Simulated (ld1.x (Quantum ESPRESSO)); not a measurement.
# Pseudopotential generation for Nb: TM, LDA (PW92)

Task: generate the file, and judge it by its errors in other configurations, its logarithmic derivatives, its ghosts and its cutoff.

The numbers are computed with ld1.x (Quantum ESPRESSO) 7.5 (LDA (PW92), scalar-relativistic, spin-unpolarised reference atom).

### 1 Settings

Typed settings, in words:

- element: niobium (Nb, Z = 41)
- type: norm-conserving Troullier–Martins (Kleinman–Bylander form)
- frozen core: [Ar] 3d10
- valence charge: 13
- reference configuration: 4s2 4p6 4d4 5s1 5p0
- partial waves: 4s (bound): rc 1.30 bohr; 4d (bound): rc 2.60 bohr; 4p (bound): rc 1.30 bohr
- occupied shells without a wave: 5s
- local potential: the p channel
- core correction: Bessel-smoothed model core inside 0.75 bohr

An earlier all-electron run gives the scale for the radii.

All-electron outer shells of the reference configuration (LDA (PW92), scalar-relativistic, ld1.x):

```
shell  level (eV)  outermost node (bohr)  outermost maximum (bohr)
   3p     -346.47                   0.17                      0.39
   3d     -196.59                      –                      0.33
   4s      -58.46                   0.53                      1.02
   4p      -34.61                   0.54                      1.12
   5s       -4.19                   1.40                      3.04
   4d       -3.21                   0.55                      1.51
   5p       -1.22                   1.62                      4.21
```

### 2 The generation run

Nb.in reads:

```
 &input
   title='Nb', zed=41., rel=1, dft='PW', iswitch=3,
   config='[Kr] 4d4 5s1 5p0',
   nld=3, rlderiv=2.85, eminld=-6.0, emaxld=5.0, deld=0.02
 /
 &inputp
   pseudotype=2, tm=.true., lloc=1,
   nlcc=.true., new_core_ps=.true., rcore=0.75,
   file_pseudopw='Nb.UPF', file_wfcaegen='ae.wfc', file_wfcncgen='nc.wfc', file_beta='beta', file_chi='chi'
 /
3
4S  1  0   2.00   0.00  1.30  1.30  0.0
4D  3  2   4.00   0.00  2.60  2.60  0.0
4P  2  1   6.00   0.00  1.30  1.30  0.0
 &test
   configts(1)='4s2 4p6 4d4 5s1 5p0'
 /
```

Command:

```console
$ ld1.x < Nb.in > Nb.out
```

The output, Nb.out (without the banner and most projector matrices):

```text
     Program LD1 v.7.5
     --------------------------- All-electron run ----------------------------

     Nb
     scalar relativistic calculation

     atomic number is 41.00
     dft =PW   lsd =0 sic =0 latt =0  beta=0.20 tr2=1.0E-14
     Exchange-correlation= PW
                           (   1   4   0   0   0   0   0)
     mesh =1227 r(mesh) = 100.62774 a.u. xmin = -7.00 dx = 0.01250
     1 Ry =  13.60569312 eV, c = 137.03599908

     n l     nl                  e(Ry)          e(Ha)          e(eV)
     1 0     1S 1( 2.00)     -1380.4395      -690.2197    -18781.8356
     2 0     2S 1( 2.00)      -193.1360       -96.5680     -2627.7485
     2 1     2P 1( 6.00)      -172.5887       -86.2943     -2348.1887
     3 0     3S 1( 2.00)       -32.1809       -16.0905      -437.8437
     3 1     3P 1( 6.00)       -25.4651       -12.7326      -346.4706
     4 0     4S 1( 2.00)        -4.2970        -2.1485       -58.4637
     4 1     4P 1( 6.00)        -2.5439        -1.2719       -34.6115
     3 2     3D 1(10.00)       -14.4491        -7.2245      -196.5896
     4 2     4D 1( 4.00)        -0.2358        -0.1179        -3.2076
     5 0     5S 1( 1.00)        -0.3083        -0.1542        -4.1949
     5 1     5P 1( 0.00)        -0.0897        -0.0449        -1.2207

     final scf error:  2.6E-15 reached in  32 iterations

     Etot =   -7631.091569 Ry,   -3815.545785 Ha, -103826.290084 eV

     Ekin =    7854.867371 Ry,    3927.433686 Ha,  106870.914974 eV
     Encl =  -18393.086457 Ry,   -9196.543228 Ha, -250250.689916 eV
     Eh   =    3136.226939 Ry,    1568.113470 Ha,   42670.541300 eV
     Exc  =    -229.099423 Ry,    -114.549711 Ha,   -3117.056441 eV

     normalization and overlap integrals

     s(1S/1S) =  1.000000  <r> =   0.0361  <r2> =    0.0018  r(max) =   0.0235
     s(2S/2S) =  1.000000  <r> =   0.1582  <r2> =    0.0295  r(max) =   0.1335
     s(2P/2P) =  1.000000  <r> =   0.1378  <r2> =    0.0232  r(max) =   0.1066
     s(3S/3S) =  1.000000  <r> =   0.4441  <r2> =    0.2261  r(max) =   0.3961
     s(3P/3P) =  1.000000  <r> =   0.4465  <r2> =    0.2322  r(max) =   0.3912
     s(4S/4S) =  1.000000  <r> =   1.1576  <r2> =    1.5219  r(max) =   1.0242
     s(4P/4P) =  1.000000  <r> =   1.3025  <r2> =    1.9520  r(max) =   1.1179
     s(3D/3D) =  1.000000  <r> =   0.4333  <r2> =    0.2265  r(max) =   0.3325
     s(4D/4D) =  1.000000  <r> =   2.2161  <r2> =    6.2603  r(max) =   1.5090
     s(5S/5S) =  1.000000  <r> =   3.6832  <r2> =   15.5822  r(max) =   3.0387
     s(5P/5P) =  1.000000  <r> =   5.2701  <r2> =   32.5743  r(max) =   4.2056

     ------------------------ End of All-electron run ------------------------

     --------------------- Generating NC pseudopotential ---------------------

      Generating local pot.: lloc=1, matching radius rcloc =   1.3000

      Computing core charge for nlcc:

       r > 0.76 : true rho core
      Core charge pseudized with two Bessel functions
      Integrated core pseudo-charge :  16.15

      Wfc   4S  rcut= 1.299  Using Troullier-Martins method

      Wfc   4D  rcut= 2.615  Using Troullier-Martins method

     ------------------- End of pseudopotential generation -------------------

     [... the all-electron block is printed once more ...]


     Computing logarithmic derivative in   2.83686
     Computing logarithmic derivative in   2.83686
     Computing the partial wave expansion
     R is outside the sphere for l=    0 j= 0.00
       no projector for channel:   1
     R is outside the sphere for l=    2 j= 0.00

     ---------------------- Testing the pseudopotential ----------------------

     Nb
     scalar relativistic calculation

     atomic number is 41.00   valence charge is 13.00
     dft =PW   lsd =0 sic =0 latt =0  beta=0.20 tr2=1.0E-14
     mesh =1227 r(mesh) = 100.62774 xmin = -7.00 dx = 0.01250

     n l     nl             e AE (Ry)        e PS (Ry)    De AE-PS (Ry)
     1 0     4S   1( 2.00)       -4.29700       -4.29704        0.00004
     2 1     4P   1( 6.00)       -2.54390       -2.54393        0.00003
     3 2     4D   1( 4.00)       -0.23575       -0.23575        0.00000
     2 0     5S   1( 1.00)       -0.30832       -0.31012        0.00179
     3 1     5P   1( 0.00)       -0.08972       -0.09031        0.00059

     eps = 7.0E-15  iter = 14

     Etot =   -7631.091569 Ry,   -3815.545785 Ha, -103826.290084 eV
     Etotps =  -167.623159 Ry,     -83.811580 Ha,   -2280.629268 eV

     Ekin =      35.969657 Ry,      17.984829 Ha,     489.392120 eV
     Encl =    -226.239047 Ry,    -113.119523 Ha,   -3078.139043 eV
     Ehrt =      91.996305 Ry,      45.998153 Ha,    1251.673497 eV
     Ecxc =     -69.703477 Ry,     -34.851739 Ha,    -948.364121 eV
     (Ecc =     -53.780150 Ry,     -26.890075 Ha,    -731.716222 eV)
     Epseu=       0.353402 Ry,       0.176701 Ha,       4.808279 eV

     ---------------------- End of pseudopotential test ----------------------
```

Wall time 3.9 s (1 thread of Neoverse-N1, shared host). (Generation and the later configuration tests together.)

All-electron and pseudo partial waves u(r) = r·R(r), from the program's wave files:

```tsv
r (bohr)	4d AE	4d PS
0.130	-0.1659	0.0025
0.260	-0.3131	0.0194
0.390	-0.2380	0.0613
0.520	-0.0520	0.1326
0.650	0.1524	0.2298
0.780	0.3319	0.3428
0.910	0.4720	0.4575
1.040	0.5722	0.5598
1.170	0.6376	0.6392
1.300	0.6752	0.6908
1.430	0.6918	0.7152
1.560	0.6929	0.7173
1.690	0.6833	0.7034
1.820	0.6661	0.6799
1.950	0.6440	0.6518
2.080	0.6188	0.6223
2.210	0.5919	0.5930
2.340	0.5642	0.5644
2.470	0.5364	0.5364
2.600	0.5089	0.5089
2.730	0.4820	0.4820
2.860	0.4560	0.4560
2.990	0.4310	0.4310
3.120	0.4070	0.4070
3.250	0.3841	0.3841
3.380	0.3622	0.3622
```

(Continued in part 2 of 2.)
